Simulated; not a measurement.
**V: from a guess to a relaxed structure**

The task: take a trial cell of V to zero force and stress.

Computed with an electronic-structure code (DFT PBE, scalar-relativistic, plane waves, PAW, unless a step's input says otherwise).

## 1. The starting structure

The structure is hexagonal, space group P6/mmm (No. 191). The conventional cell has a = 2.608 Å, b = 2.608 Å, c = 5.546 Å, α = 90.00°, β = 90.00°, γ = 120.00°. V (site symmetry 6mm) has 8 V at 2.61 to 2.93 Å in its first shell of neighbours.

As a file:

```cif
data_structure
_symmetry_space_group_name_H-M 'P6/mmm'
_symmetry_Int_Tables_number 191
_cell_length_a 2.6078
_cell_length_b 2.6078
_cell_length_c 5.5456
_cell_angle_alpha 90.000
_cell_angle_beta 90.000
_cell_angle_gamma 120.000
_cell_volume 32.66
loop_
_atom_site_label
_atom_site_type_symbol
_atom_site_symmetry_multiplicity
_atom_site_Wyckoff_symbol
_atom_site_fract_x
_atom_site_fract_y
_atom_site_fract_z
_atom_site_occupancy
V1 V 2 e 0.00000 0.00000 0.76438 1
```

Recipe of the guess: random cell by space group and Wyckoff sites (P6/mmm, No. 191). Lengths come from tabulated atomic sizes and are only a guess.

## 2. The guess as it stands, on a coarse mesh

File input.yaml:

```yaml
crystal:
  lattice:
    - [2.60780716, 0.0, 0.0]
    - [-1.30390358, 2.25842725, 0.0]
    - [0.0, 0.0, 5.5455955]
  atoms:
    - { symbol: V, position: [0.0, 0.0, 0.76438474], spin: -2.0 }
    - { symbol: V, position: [0.0, 0.0, 0.23561526], spin: -2.0 }
basis:
  ecutwfc: 420
kpoints:
  mp_grid: { grid: [6, 6, 4] }
hamiltonian:
  xc: pbe
scf:
  occupations: { method: gaussian, width: 0.1 }
  lower_state_search: "off"
output:
  forces: true
  stress: true
  eigenvalues: true
  populations: true
magnetization:
  spin_polarized: true
```

The run is started by

```sh
dft run input.yaml --threads 1 --pin off --max-ram 2560MiB --backend cpu --events-out ev --progress --plain --runs-dir out
```

Log (excerpt; [...] marks lines left out):

```text
[...]
SCF converged after 20 iterations
Magnetization: -0.0000 μB (13.0000 up, 13.0000 down)
Absolute magnetization: 0.0000 μB (∫|ρ↑−ρ↓|, with the PAW one-centre terms)
Spin contamination: 0.0000 ħ² per cell (⟨S²⟩ above its minimum at these occupations)
Per-site moments (μB) at R_I (Å): [(-3.111107201632178e-6, 1.0757204538022334), (-3.1111072016350527e-6, 1.0757204538022334)]
Free energy (F): -5823.408605 eV
[...]
E sigma→0 (E₀):  -5823.402954 eV
Entropy (-TS):   -0.011301 eV (-5.651 meV/atom)
Fermi energy:    13.493810 eV
[...]
--- Forces (eV/Å), atoms counted from 1 ---
  atom   1  V      0.00000000    -0.00000000    -0.61892145
  atom   2  V      0.00000000    -0.00000000     0.61892145
[...]
--- Stress (GPa, compression-positive) ---
       -4.346917       0.000000       0.000000
        0.000000      -4.346917       0.000000
        0.000000       0.000000     -28.698437
  P = ⅓ Tr σ = -12.4641 GPa (-124.641 kbar)
--- Band table (eV; the first three rows and the last of 42) ---
  k-point 0 ↑: bands = ["-50.7050", "-50.6540", "-24.7721", "-24.3697", "-24.0163", "-24.0163", "-23.9869", "-23.9869", "7.1464", "10.2567", "11.4263", "12.2055", "13.7517", "13.7517", "13.9987", "13.9987", "15.2803", "15.2803", "16.1611"]
[...]
--- Löwdin populations: 2 sites ---
  site symbol       q [e]    m [muB]
     0      V     12.8448    -0.0000
     1      V     12.8448    -0.0000
  spilling = 0.011938 (of n_electrons = 26.000000)
```

It took 5.9 s on 1 thread of Arm Neoverse N1, shared host; peak memory 0.27 GiB.

Site by site:

| atom | Löwdin electrons |
| --- | --- |
| V1 | 12.84 |
| V2 | 12.84 |

The Löwdin counts miss 0.31 of the 26 electrons, which the atomic orbitals do not span, so they are no charges.

Read-out: pressure -12.5 GPa, largest force 0.62 eV/Å, gap on this mesh none (metal). A cheap, loose relaxation comes first.

## 3. Rough relaxation on the coarse mesh

Changes to input.yaml since step 2:

```diff
@@ -24 +24,6 @@
   spin_polarized: true
+relax:
+  adjacent_minimum: "off"
+  f_tol: 0.04
+  max_steps: 70
+  cell: { stress_tol: 0.4 }
```

The run is started by

```sh
dft run input.yaml --threads 1 --pin off --max-ram 2560MiB --backend cpu --events-out ev --progress --plain --runs-dir out
```

Log:

```text
Warning: RAYON_NUM_THREADS=1 ignored (pool sized by the plan → 1); use --threads N
Engine: dft, aarch64-unknown-linux-gnu
Pseudopotentials: kind: paw
Pseudopotential: V, paw, valence charge 13, recommended cutoff 420 eV (normal), V.paw
Functional definition: PBE
  parameter kappa = 0.804
  parameter beta = 0.06672455060314922
  exchange = pbe_x(kappa = kappa, mu = beta*pi^2/3)
  correlation = pbe_c(beta = beta)
Crystal: 2 atoms, lattice volume = 32.661 Å³
Basis set: ecut = 420 eV, 637 PW (Γ), exchange–correlation on 36×36×80 points (8 copies of the dense FFT grid, shifted against one another)
Bands: 19, of which v1, the nominal top of the filled ones, is band 13 counted from 1 (12 counted from 0)
Symmetry: 24 space group operations
Space group: P6/mmm (ITA 191), of the structure as read, at distance tolerance 3.2e-5 Å
Magnetic group: BNS 191.233 (UNI 1463), of the structure as read, at distance tolerance 3.2e-5 Å
k-points: 21 of 144
Non-local potential: V, projectors of the file, l = 0: 3, l = 1: 2, l = 2: 3, l = 3: 1
PAW form: soft (Blöchl's): semilocal exchange-correlation on the pseudo side does not see the compensation charge
PAW one-centre angular grid: V, 590 points (default); XC on 64 Gauss nodes
Initial density: superposition of atomic densities (chi_scale 0.1, normalization cell)
Starting moments: Σ|m| = 4 μB on 2 of 2 sites
Initial wavefunctions: pseudopotential atomic-orbital guess
Functional: x = pbe(κ = 0.804, μ = 0.2195149727645171), c = pbe(β = 0.06672455060314922)
SCF iter   1: F=—  HF=-5822.784199 eV  |F-HF|=—  |Δ(HF+E_count)|=         —  Δρ=1.17e-1 (↑7.64e-2 ↓1.17e-1)  dr2=1.08e0  dr2_m=2.65e0  M=-1.727 μB ∫|m|=1.732 μB  β_m=0.30  ethr=3.10e-3  ⟨swp⟩=3.7  Hψ=2919  notcnv=0
preconditioner: auto → none  [metal: Δε(μ)=0.012 eV  Ē_g=3.890 eV  σ=0.100 eV  W_gap=0.07  n_scr=4 (ndim 8)  ℏωp=20.5 eV  f_vac=0.000  D(μ)=2.64/eV (n_scr^D=36)  sad-step TF]
SCF iter   2: F=—  HF=-5822.949077 eV  |F-HF|=—  |Δ(HF+E_count)|=   1.65e-1  Δρ=8.35e-2 (↑6.43e-2 ↓8.35e-2)  dr2=4.84e-1  dr2_m=1.55e0  M=-1.550 μB ∫|m|=1.558 μB  β_m=0.30  ethr=3.10e-3  ⟨swp⟩=2.0  Hψ=1318  notcnv=0  defer=44
SCF iter   3: F=—  HF=-5823.036941 eV  |F-HF|=—  |Δ(HF+E_count)|=   8.79e-2  Δρ=5.51e-2 (↑5.51e-2 ↓5.15e-2)  dr2=3.11e-2  dr2_m=8.37e-1  M=-1.480 μB ∫|m|=1.486 μB  β_m=0.30  ethr=1.86e-3  ⟨swp⟩=2.5  Hψ=1299  notcnv=0  defer=44
SCF iter   4: F=—  HF=-5823.149249 eV  |F-HF|=—  |Δ(HF+E_count)|=   1.12e-1  Δρ=4.27e-2 (↑4.27e-2 ↓4.22e-2)  dr2=1.06e-2  dr2_m=5.33e-1  M=-1.351 μB ∫|m|=1.356 μB  β_m=0.30  ethr=1.20e-4  ⟨swp⟩=2.2  Hψ=1407  notcnv=0  defer=45
SCF iter   5: F=—  HF=-5823.223306 eV  |F-HF|=—  |Δ(HF+E_count)|=   7.41e-2  Δρ=3.41e-2 (↑3.41e-2 ↓3.36e-2)  dr2=1.74e-3  dr2_m=3.42e-1  M=-1.240 μB ∫|m|=1.245 μB  β_m=0.30  ethr=4.08e-5  ⟨swp⟩=2.5  Hψ=1359  notcnv=0  defer=45
SCF iter   6: F=—  HF=-5823.269557 eV  |F-HF|=—  |Δ(HF+E_count)|=   4.63e-2  Δρ=2.76e-2 (↑2.72e-2 ↓2.76e-2)  dr2=9.64e-4  dr2_m=2.25e-1  M=-1.140 μB ∫|m|=1.145 μB  β_m=0.30  ethr=6.71e-6  ⟨swp⟩=2.0  Hψ=1445  notcnv=0  defer=45
SCF iter   7: F=—  HF=-5823.298829 eV  |F-HF|=—  |Δ(HF+E_count)|=   2.93e-2  Δρ=2.29e-2 (↑2.24e-2 ↓2.29e-2)  dr2=2.80e-4  dr2_m=1.53e-1  M=-1.048 μB ∫|m|=1.052 μB  β_m=0.30  ethr=3.71e-6  ⟨swp⟩=2.0  Hψ=1234  notcnv=0  defer=44
SCF iter   8: F=—  HF=-5823.319337 eV  |F-HF|=—  |Δ(HF+E_count)|=   2.05e-2  Δρ=1.98e-2 (↑1.83e-2 ↓1.98e-2)  dr2=2.16e-3  dr2_m=1.07e-1  M=-0.963 μB ∫|m|=0.968 μB  β_m=0.30  ethr=1.08e-6  ⟨swp⟩=2.0  Hψ=1157  notcnv=0  defer=43
Mixer restart at iter 8: flushing history
spin-set hold released at iteration 8 (site moments contracting): the magnetisation degrees of freedom join the quasi-Newton model from the next iteration; the mixer history was flushed
SCF iter   9: F=—  HF=-5823.333576 eV  |F-HF|=—  |Δ(HF+E_count)|=   1.42e-2  Δρ=1.63e-2 (↑1.60e-2 ↓1.63e-2)  dr2=1.12e-3  dr2_m=7.75e-2  M=-0.884 μB ∫|m|=0.888 μB  β_m=0.40  ethr=1.08e-6  ⟨swp⟩=2.2  Hψ=1308  notcnv=0  defer=43
SCF iter  10: F=—  HF=-5823.373798 eV  |F-HF|=—  |Δ(HF+E_count)|=   4.02e-2  Δρ=1.26e-2 (↑9.18e-3 ↓1.26e-2)  dr2=5.06e-3  dr2_m=3.48e-2  M=-0.486 μB ∫|m|=0.493 μB  β_m=0.52  ethr=1.08e-6  ⟨swp⟩=2.2  Hψ=1344  notcnv=0  defer=43
SCF iter  11: F=—  HF=-5823.400909 eV  |F-HF|=—  |Δ(HF+E_count)|=   2.71e-2  Δρ=4.16e-3 (↑2.72e-3 ↓4.16e-3)  dr2=8.74e-4  dr2_m=3.19e-3  M=-0.128 μB ∫|m|=0.135 μB  β_m=0.76  ethr=1.08e-6  ⟨swp⟩=2.5  Hψ=1483  notcnv=0  defer=43
SCF iter  12: F=—  HF=-5823.407554 eV  |F-HF|=—  |Δ(HF+E_count)|=   6.64e-3  Δρ=1.69e-3 (↑1.16e-3 ↓1.69e-3)  dr2=1.13e-3  dr2_m=5.12e-4  M=-0.061 μB ∫|m|=0.065 μB  β_m=0.85  ethr=1.08e-6  ⟨swp⟩=2.1  Hψ=1523  notcnv=0  defer=33
SCF iter  13: F=—  HF=-5823.409273 eV  |F-HF|=—  |Δ(HF+E_count)|=   1.72e-3  Δρ=1.22e-3 (↑1.05e-3 ↓1.22e-3)  dr2=3.75e-3  dr2_m=2.07e-4  M=-0.034 μB ∫|m|=0.035 μB  β_m=0.62  ethr=1.08e-6  ⟨swp⟩=2.2  Hψ=1366  notcnv=0  defer=33
SCF iter  14: F=—  HF=-5823.408513 eV  |F-HF|=—  |Δ(HF+E_count)|=   7.60e-4  Δρ=5.55e-4 (↑5.55e-4 ↓3.95e-4)  dr2=3.14e-5  dr2_m=6.46e-5  M=-0.022 μB ∫|m|=0.023 μB  β_m=0.78  ethr=1.08e-6  ⟨swp⟩=2.0  Hψ=1290  notcnv=0  defer=32
SCF iter  15: F=—  HF=-5823.408544 eV  |F-HF|=—  |Δ(HF+E_count)|=   3.04e-5  Δρ=5.84e-4 (↑5.36e-4 ↓5.84e-4)  dr2=6.89e-6  dr2_m=9.06e-5  M=0.007 μB ∫|m|=0.008 μB  β_m=0.78  ethr=1.21e-7  ⟨swp⟩=2.0  Hψ=1318  notcnv=0  defer=32
SCF iter  16: F=—  HF=-5823.408598 eV  |F-HF|=—  |Δ(HF+E_count)|=   5.48e-5  Δρ=2.26e-4 (↑1.52e-4 ↓2.26e-4)  dr2=2.61e-6  dr2_m=9.67e-6  M=0.001 μB ∫|m|=0.002 μB  β_m=0.89  ethr=2.65e-8  ⟨swp⟩=2.0  Hψ=1173  notcnv=0  defer=32
SCF iter  17: F=—  HF=-5823.408603 eV  |F-HF|=—  |Δ(HF+E_count)|=   4.42e-6  Δρ=1.08e-4 (↑1.08e-4 ↓1.02e-4)  dr2=1.16e-6  dr2_m=2.90e-6  M=0.001 μB ∫|m|=0.001 μB  β_m=0.69  ethr=1.00e-8  ⟨swp⟩=2.2  Hψ=1249  notcnv=0  defer=32
SCF iter  18: F=—  HF=-5823.408605 eV  |F-HF|=—  |Δ(HF+E_count)|=   1.97e-6  Δρ=2.62e-5 (↑2.62e-5 ↓1.98e-5)  dr2=6.12e-8  dr2_m=1.36e-7  M=0.000 μB ∫|m|=0.000 μB  β_m=0.84  ethr=3.85e-10  ⟨swp⟩=4.8  Hψ=3113  notcnv=0
iter 19 did not close the SCF: its close was put off for a magnetic moment that had not settled (scf_convergence_deferred on its scf_iter line)
SCF iter  19: F=-5823.408605 eV  HF=-5823.408605 eV  |F-HF|=8.54e-10  |Δ(HF+E_count)|=   1.45e-7  Δρ=1.49e-6 (↑1.49e-6 ↓1.08e-6)  dr2=2.41e-10  dr2_m=3.89e-10  M=0.000 μB ∫|m|=0.000 μB  β_m=0.92  ethr=2.35e-10  ⟨swp⟩=3.5  Hψ=2178  notcnv=0
SCF iter  20: F=-5823.408605 eV  HF=-5823.408605 eV  |F-HF|=3.73e-11  |Δ(HF+E_count)|=   1.27e-9  Δρ=3.30e-7 (↑3.25e-7 ↓3.30e-7)  dr2=2.59e-11  dr2_m=2.47e-11  M=-0.000 μB ∫|m|=0.000 μB  ethr=1.00e-12  ⟨swp⟩=1.0  Hψ=2218  notcnv=0
WARN: the starting moments were not kept: the SCF closed with an absolute magnetisation of 1.0e-5 μB, where they sum to 4 μB in size (2 sites). That is at most 0.1 of that sum. Measured as dr2_m measures the in/out step, that magnetisation stands 2.3e-11 eV from none, at or under the dr2_threshold of 1.0e-7 eV: it is no larger than a step whose dr2_m would equal this threshold. The system may hold no moment; this SCF shows only that its start led to no more than that. To try another start: raise the starting moments (crystal.atoms[].spin, magnetization.per_species, magnetization.initial_magnetization, or on a non-collinear deck that types none of these the spinor_matrix: blocks that start its atoms; where the total moment is fixed, keep their sum and leave initial_magnetization as it is; typed ones take the place of any that the run laid by itself, positive ones on a crystal's lanthanoids without a Hubbard term where scf.initial_density.shell_occupations: [] is typed) or, if the notice of its spin-set hold's release reads "site moments contracting" or "site moments show no strong build", lengthen the hold (scf.mixing.spin_hold: { on: { confirm: 4 } }). Each may lead to a state that holds a moment. A second SCF, from the converged charge density, with the starting moments and any scf.initial_density.shell_occupations laid on it anew, would have followed, and was not run: the deck does not ask for one (magnetization.retry_lost_moments is false, the default). To let it run, set magnetization.retry_lost_moments: true and run the deck again, where that key's refused combinations let it; where memory then withholds it, that run's warning says so.
SCF 1 converged in 20 iterations: F = -5823.408605 eV  dr2 = 2.59e-11
relax step   1: F+E_penalty+E_count = -5823.40860496 eV  Δ(F+E_penalty+E_count) = +0.000e0 eV  max|allowed force component| = 6.189e-1 eV/Å  Δτ_max = 0.0000 Å  P = -12.464 GPa  Ω = 32.661 Å³  (20 SCF iters, dr2 threshold 1.00e-7 eV, accepted)
[... 21 lines left out ...]
relax step   2: F+E_penalty+E_count = -5823.72891609 eV  Δ(F+E_penalty+E_count) = -3.203e-1 eV  max|allowed force component| = 3.077e-1 eV/Å  Δτ_max = 0.0551 Å  P = -8.839 GPa  Ω = 30.759 Å³  energy of the carried Pulay correction = +7.028e-4 eV  (10 SCF iters, dr2 threshold 2.00e-7 eV, accepted)
[... 17 lines left out ...]
relax step   3: F+E_penalty+E_count = -5823.89917645 eV  Δ(F+E_penalty+E_count) = -1.703e-1 eV  max|allowed force component| = 4.419e-2 eV/Å  Δτ_max = 0.0270 Å  P = -3.137 GPa  Ω = 29.085 Å³  energy of the carried Pulay correction = +1.357e-3 eV  (9 SCF iters, dr2 threshold 2.00e-7 eV, accepted)
[... 18 lines left out ...]
relax step   4: F+E_penalty+E_count = -5823.91921630 eV  Δ(F+E_penalty+E_count) = -2.004e-2 eV  max|allowed force component| = 7.532e-3 eV/Å  Δτ_max = 0.0020 Å  P = -0.059 GPa  Ω = 28.423 Å³  energy of the carried Pulay correction = +1.626e-3 eV  (9 SCF iters, dr2 threshold 2.00e-7 eV, accepted)
[... 16 lines left out ...]
relax step   5: F+E_penalty+E_count = -5823.91971681 eV  Δ(F+E_penalty+E_count) = -5.005e-4 eV  max|allowed force component| = 5.720e-4 eV/Å  Δτ_max = 0.0003 Å  P = +0.088 GPa  Ω = 28.406 Å³  energy of the carried Pulay correction = +1.633e-3 eV  (8 SCF iters, dr2 threshold 2.00e-7 eV, accepted)
[... 11 lines left out ...]
relax step   6: F+E_penalty+E_count = -5823.91778089 eV  Δ(F+E_penalty+E_count) = +1.936e-3 eV  max|allowed force component| = 5.725e-4 eV/Å  Δτ_max = 0.0000 Å  P = +0.114 GPa  Ω = 28.406 Å³  stress off target by 1.42e-1 GPa  SCF on the basis re-selected at this cell (its energy is not comparable with the rows above)  (5 SCF iters)
basis re-selected at this cell: Δ(F+E_penalty+E_count) = +1.936e-3 eV, ΔP = +0.026 GPa vs the last step (what re-selecting the basis moved, of the pressure what is left beyond the Pulay correction that the steps carried, after the strain that the cell walked since its last selection, with what the two solves' SCF thresholds leave and, on support functions, any second-order correction that the steps lacked; it is no measure of the basis error at this ecutwfc). The dense FFT grid was sized anew with the basis: this SCF ran on 18×18×36 points, the steps before it on 18×18×40, so part of this shift can come from that change (see relax.cell in the input reference). This SCF's stress stands 1.42e-1 GPa from its target on what of the cell is left free (relax.cell.stress_tol is 4.00e-1 GPa) and its largest allowed force component is 5.73e-4 eV/Å (relax.f_tol is 4.00e-2 eV/Å): within both
SCF converged after 5 iterations
Magnetization: -0.0000 μB (13.0000 up, 13.0000 down)
Absolute magnetization: 0.0000 μB (∫|ρ↑−ρ↓|, with the PAW one-centre terms)
Spin contamination: 0.0000 ħ² per cell (⟨S²⟩ above its minimum at these occupations)
Per-site moments (μB) at R_I (Å): [(-3.736406216613378e-8, 1.0079019086309697), (-3.7364062166130295e-8, 1.0079019086309697)]
Free energy (F): -5823.917781 eV
Harris-Foulkes:  -5823.917781 eV  (|F-HF|=1.37e-10)
Internal energy: -5823.914361 eV  (E = F + TS)
E sigma→0 (E₀):  -5823.916071 eV
Entropy (-TS):   -0.003420 eV (-1.710 meV/atom)
Fermi energy:    15.732926 eV
--- Per-component energies (eV) ---
  E_band       = -315.320514
  E_kinetic    = 672.234561
  E_local      = -1920.442542  (includes V_loc(G=0)·N_el)
  E_nonlocal   = -88.921202
  E_hartree    = 874.524860
  E_xc         = -260.216605
  E_vxc        = -329.839828  (∫ρ·V_xc dr)
  E_paw        = -2226.665453  (= ΣΔE_a)
  E_vpaw       = -397.401447  (= ΣTr[D̂ρ^β])
  E_aug_tail   = 0.000558  (compensation charges beyond the density's cutoff)
  E_ewald      = -2874.428537
  E_smearing   = -0.003420  (= −TS)
  E_closure    = -0.000000  (closes the sum)
  Σ components = -5823.917781   (vs F -5823.917781, Δ=0.00e0)
--- Forces (eV/Å), atoms counted from 1 ---
  atom   1  V      0.00000000     0.00000000     0.00057254
  atom   2  V      0.00000000    -0.00000000    -0.00057254
  max |Σ_I F_I| component: 1.08e-19 eV/Å
--- Stress (GPa, compression-positive) ---
        0.142087      -0.000000      -0.000000
       -0.000000       0.142087      -0.000000
       -0.000000      -0.000000       0.057055
  P = ⅓ Tr σ = 0.1137 GPa (1.137 kbar)
--- Band table (eV; the first three rows and the last of 42) ---
  k-point 0 ↑: bands = ["-48.2330", "-48.0656", "-22.5743", "-21.5159", "-21.5104", "-21.5104", "-21.4172", "-21.4172", "9.1789", "13.2240", "13.4939", "15.3818", "16.0828", "16.0828", "16.6182", "16.6182", "17.3100", "17.3100", "19.1573"]
  k-point 1 ↑: bands = ["-48.2088", "-48.0904", "-22.4253", "-21.6773", "-21.4968", "-21.4968", "-21.4309", "-21.4309", "9.6300", "12.3316", "13.8261", "15.3296", "16.1577", "16.1577", "16.5361", "16.5361", "17.5518", "17.5518", "18.8527"]
  k-point 2 ↑: bands = ["-48.1500", "-48.1500", "-22.0576", "-22.0574", "-21.4640", "-21.4640", "-21.4640", "-21.4640", "10.8221", "10.8222", "14.6446", "14.6446", "16.3433", "16.3433", "16.3434", "16.3434", "18.1713", "18.1713", "18.1715"]
  k-point 20 ↓: bands = ["-47.9570", "-47.9570", "-22.0822", "-22.0822", "-22.0821", "-22.0821", "-21.8965", "-21.8964", "14.3352", "14.3352", "14.3353", "14.3353", "16.6799", "16.6799", "16.6801", "16.6801", "16.8241", "16.8244", "25.3026"]
--- Relaxed structure (5 steps of the walk, 5 accepted, 1 SCFs on fresh bases) ---
  F+E_penalty+E_count = -5823.91778089 eV   max|allowed force component| = 5.725e-4 eV/Å   (the final SCF, on the basis selected at the relaxed cell)
  cell:  # Å, volume = 28.4057 Å³
    - [2.590724272420891, 0.0, 0.0]
    - [-1.2953621362104455, 2.243633034117448, 0.0]
    - [0.0, 0.0, 4.8868827273823445]
  atoms:
    - { symbol: V, position: [1.3554491100505623e-41, 2.7108982201011246e-41, 0.7499956212052293] }
    - { symbol: V, position: [-1.3554491100505623e-41, -2.7108982201011246e-41, 0.25000437879477083] }
--- Löwdin populations: 2 sites ---
  site symbol       q [e]    m [muB]
     0      V     12.8511    -0.0000
     1      V     12.8511    -0.0000
  spilling = 0.011452 (of n_electrons = 26.000000)
```

Run time: 22 s. Hardware: 1 thread of Arm Neoverse N1, shared host; peak memory 0.29 GiB.

Relaxation path:

| step | energy from step 1 (eV/cell) | largest force component (eV/Å) | pressure (GPa) | volume (Å³) |
| --- | --- | --- | --- | --- |
| 1 | 0.0000 | 0.6189 | -12.46 | 32.66 |
| 2 | -0.3203 | 0.3077 | -8.84 | 30.76 |
| 3 | -0.4906 | 0.0442 | -3.14 | 29.09 |
| 4 | -0.5106 | 0.0075 | -0.06 | 28.42 |
| 5 | -0.5111 | 0.0006 | 0.09 | 28.41 |
| 6 | -0.5092 | 0.0006 | 0.11 | 28.41 |

Step 1 is the start. Step 6 repeats the geometry before it on a plane-wave basis chosen anew for that cell, so its energy need not be comparable with the rows above.

|  | before | after | change |
| --- | --- | --- | --- |
| a (Å) | 2.608 | 2.591 | -0.7 % |
| b (Å) | 2.608 | 2.591 | -0.7 % |
| c (Å) | 5.546 | 4.887 | -11.9 % |
| volume (Å³/atom) | 16.33 | 14.20 | -13.0 % |
| shortest distance (Å) | 2.608 | 2.443 | -6.3 % |
| space group (0.01 Å) | P6/mmm | P6/mmm | same |

The run keeps the 24 symmetry operations of the start, so it could not have lowered the symmetry.

By site:

| atom | Löwdin electrons |
| --- | --- |
| V1 | 12.85 |
| V2 | 12.85 |

The Löwdin counts miss 0.30 of the 26 electrons, which the atomic orbitals do not span, so they are no charges.

(Part 1 of 2 ends here.)
